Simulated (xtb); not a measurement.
**GFN1-xTB run of AlBNH2Cl (SMILES [Cl][Al]1[BH][NH]1)**

What is the energy change on altering one bond length of AlBNH2Cl at GFN1-xTB? 

The calculation is run with xtb 6.7.1 later snapshot.

18 further runs of the same task are left out: 18 set aside as unsound or not needed.

### Step 1. The molecule

AlBNH2Cl has 6 atoms, charge 0, and is taken as a singlet. SMILES: `[Cl][Al]1[BH][NH]1`. The shape comes from GFN2-xTB, which is rough for such elements, and wasn't checked as a minimum.

Bond lengths: Cl1–Al2 2.027 Å, Al2–B3 1.979 Å, Al2–N4 1.892 Å, B3–N4 1.395 Å, B3–H5 1.168 Å, N4–H6 1.019 Å. Angles: Cl1–Al2–B3 169.1°, Cl1–Al2–N4 126.9°, B3–Al2–N4 42.2°, Al2–B3–N4 65.6°, Al2–N4–B3 72.2°, Al2–B3–H5 160.1°, N4–B3–H5 134.3°, Al2–N4–H6 165.2°, B3–N4–H6 122.6°.

### Step 2. Energy and gradient at GFN1-xTB

Contents of geom.xyz:

```xyz
6

Cl    -1.381780    -2.680140     0.559380
Al    -0.372840    -1.122240    -0.256020
B      0.543100     0.567930    -0.724090
N      0.002450     0.542630     0.561750
H      1.135150     1.361160    -1.344100
H      0.073920     1.330660     1.203080
```

Run with:

```
$ xtb geom.xyz --gfn 1 --grad --json --chrg 0 --uhf 0 | tee xtb.out
```

The program printed:

```text
* xtb version 6.7.1
[...]
          :  # basis functions                  32          :
[...]
          :  # electrons                        20          :
[...]
          :  Hamiltonian                  GFN1-xTB          :
[...]
          :  net charge                          0          :
          :  unpaired electrons                  0          :
[...]
   *** convergence criteria satisfied after 12 iterations ***
[...]
         ::                     SUMMARY                     ::
         :::::::::::::::::::::::::::::::::::::::::::::::::::::
         :: total energy             -11.263958406794 Eh    ::
         :: gradient norm              0.069385443945 Eh/a0 ::
         :: HOMO-LUMO gap              3.694307554431 eV    ::
         ::.................................................::
         :: SCC energy               -11.351056510690 Eh    ::
         :: -> electrostatic           0.022499334416 Eh    ::
         :: repulsion energy           0.088766755214 Eh    ::
         :: dispersion energy         -0.001668651317 Eh    ::
         :: halogen bond corr.         0.000000000000 Eh    ::
         :: add. restraining           0.000000000000 Eh    ::
         :: total charge              -0.000000000000 e     ::
         :::::::::::::::::::::::::::::::::::::::::::::::::::::
[...]
        10        2.0000           -0.3833213             -10.4307 (HOMO)
        11                         -0.2475580              -6.7364 (LUMO)
[...]
     #   Z sym  total        # sym  WBO       # sym  WBO       # sym  WBO
 ---------------------------------------------------------------------------
     1  17      1.417 --     2      1.250     3      0.133
     2  13      2.986 --     1      1.250     3      0.909     4      0.752
     3   5      3.464 --     4      1.528     2      0.909     5      0.888
                             1      0.133
     4   7      3.267 --     3      1.528     6      0.944     2      0.752
     5   1      0.999 --     3      0.888
     6   1      0.964 --     4      0.944
 ---------------------------------------------------------------------------
[...]
          | TOTAL ENERGY              -11.263958406794 Eh   |
          | GRADIENT NORM               0.069385443945 Eh/α |
          | HOMO-LUMO GAP               3.694307554431 eV   |
           -------------------------------------------------
[...]
```

Standard error:

```text
normal termination of xtb
```

It took 0.022 s on 1 thread of Arm Neoverse V1, shared host.

### Step 3. The distorted shape at the same level

Contents of xtb.inp:

```
$chrg 0
$spin 0
$end
```

Contents of coord:

```
$coord angs
    -1.8553980    -3.3146950     1.0553650  Cl
    -0.8464580    -1.7567950     0.2399650  Al
     0.0694820    -0.0666250    -0.2281050  B
    -0.4711680    -0.0919250     1.0577350  N
     1.1351500     1.3611600    -1.3441000  H
    -0.3996980     0.6961050     1.6990650  H
$end
```

Run with:

```
$ xtb --json --gfn1 --grad --input xtb.inp -- coord > run.log 2> xtb.err
```

The program printed:

```text
* xtb version 6.7.1
[...]
[WARNING] Please study the warnings concerning your input carefully
-1- prog_main_parseArguments: The use of '--gfn1' is discouraged, please use '--gfn 1' next time
########################################################################
[...]
          :  # basis functions                  32          :
[...]
          :  # electrons                        20          :
[...]
          :  Hamiltonian                  GFN1-xTB          :
[...]
          :  net charge                          0          :
          :  unpaired electrons                  0          :
[...]
   *** convergence criteria satisfied after 12 iterations ***
[...]
         ::                     SUMMARY                     ::
         :::::::::::::::::::::::::::::::::::::::::::::::::::::
         :: total energy             -11.185264764423 Eh    ::
         :: gradient norm              0.079375703805 Eh/a0 ::
         :: HOMO-LUMO gap              2.254308394150 eV    ::
         ::.................................................::
         :: SCC energy               -11.258335681715 Eh    ::
         :: -> electrostatic           0.021873244672 Eh    ::
         :: repulsion energy           0.074986619106 Eh    ::
         :: dispersion energy         -0.001915701813 Eh    ::
         :: halogen bond corr.         0.000000000000 Eh    ::
         :: add. restraining           0.000000000000 Eh    ::
         :: total charge               0.000000000000 e     ::
         :::::::::::::::::::::::::::::::::::::::::::::::::::::
[...]
        10        2.0000           -0.3880706             -10.5599 (HOMO)
        11                         -0.3052263              -8.3056 (LUMO)
[...]
     #   Z sym  total        # sym  WBO       # sym  WBO       # sym  WBO
 ---------------------------------------------------------------------------
     1  17      1.387 --     2      1.253     3      0.109
     2  13      3.125 --     1      1.253     3      0.961     4      0.705
                             5      0.200
     3   5      3.202 --     4      1.539     2      0.961     5      0.580
                             1      0.109
     4   7      3.336 --     3      1.539     6      0.933     2      0.705
                             5      0.135
     5   1      0.923 --     3      0.580     2      0.200     4      0.135
     6   1      0.959 --     4      0.933
 ---------------------------------------------------------------------------
[...]
          | TOTAL ENERGY              -11.185264764423 Eh   |
          | GRADIENT NORM               0.079375703805 Eh/α |
          | HOMO-LUMO GAP               2.254308394150 eV   |
           -------------------------------------------------
[...]
```

Standard error:

```text
normal termination of xtb
```

Wall time 0.022 s (1 thread of Arm Neoverse V1, shared host).

### Step 4. Summary of results

Level: GFN1-xTB.

| quantity | value |
| --- | --- |
| first shape: total energy | -11.26396 Eh |
| first shape: dipole moment | 2.69 D |
| first shape: HOMO energy | -10.43 eV |
| first shape: LUMO energy | -6.74 eV |
| first shape: HOMO–LUMO gap | 3.69 eV |
| first shape: dispersion energy | -4.38 kJ/mol |
| first shape: largest force on an atom | 2.462 eV/Å |
| distorted shape: total energy | -11.18526 Eh |
| distorted shape: dipole moment | 0.67 D |
| distorted shape: HOMO energy | -10.56 eV |
| distorted shape: LUMO energy | -8.31 eV |
| distorted shape: HOMO–LUMO gap | 2.25 eV |
| distorted shape: dispersion energy | -5.03 kJ/mol |
| distorted shape: largest force on an atom | 2.289 eV/Å |
| energy change with the B3–H5 bond stretched from 1.168 to 2.102 Å | 2.141 eV |

With the B3–H5 bond stretched from 1.168 to 2.102 Å the energy rises by 2.14 eV (207 kJ/mol). The first shape isn't relaxed at this level, so the change isn't measured from a minimum. The largest force (first shape) is 2.46 eV/Å: the shape isn't a stationary point for this species at this level. Mulliken charges (first shape) run from -0.50 on N4 to +0.28 on Al2.
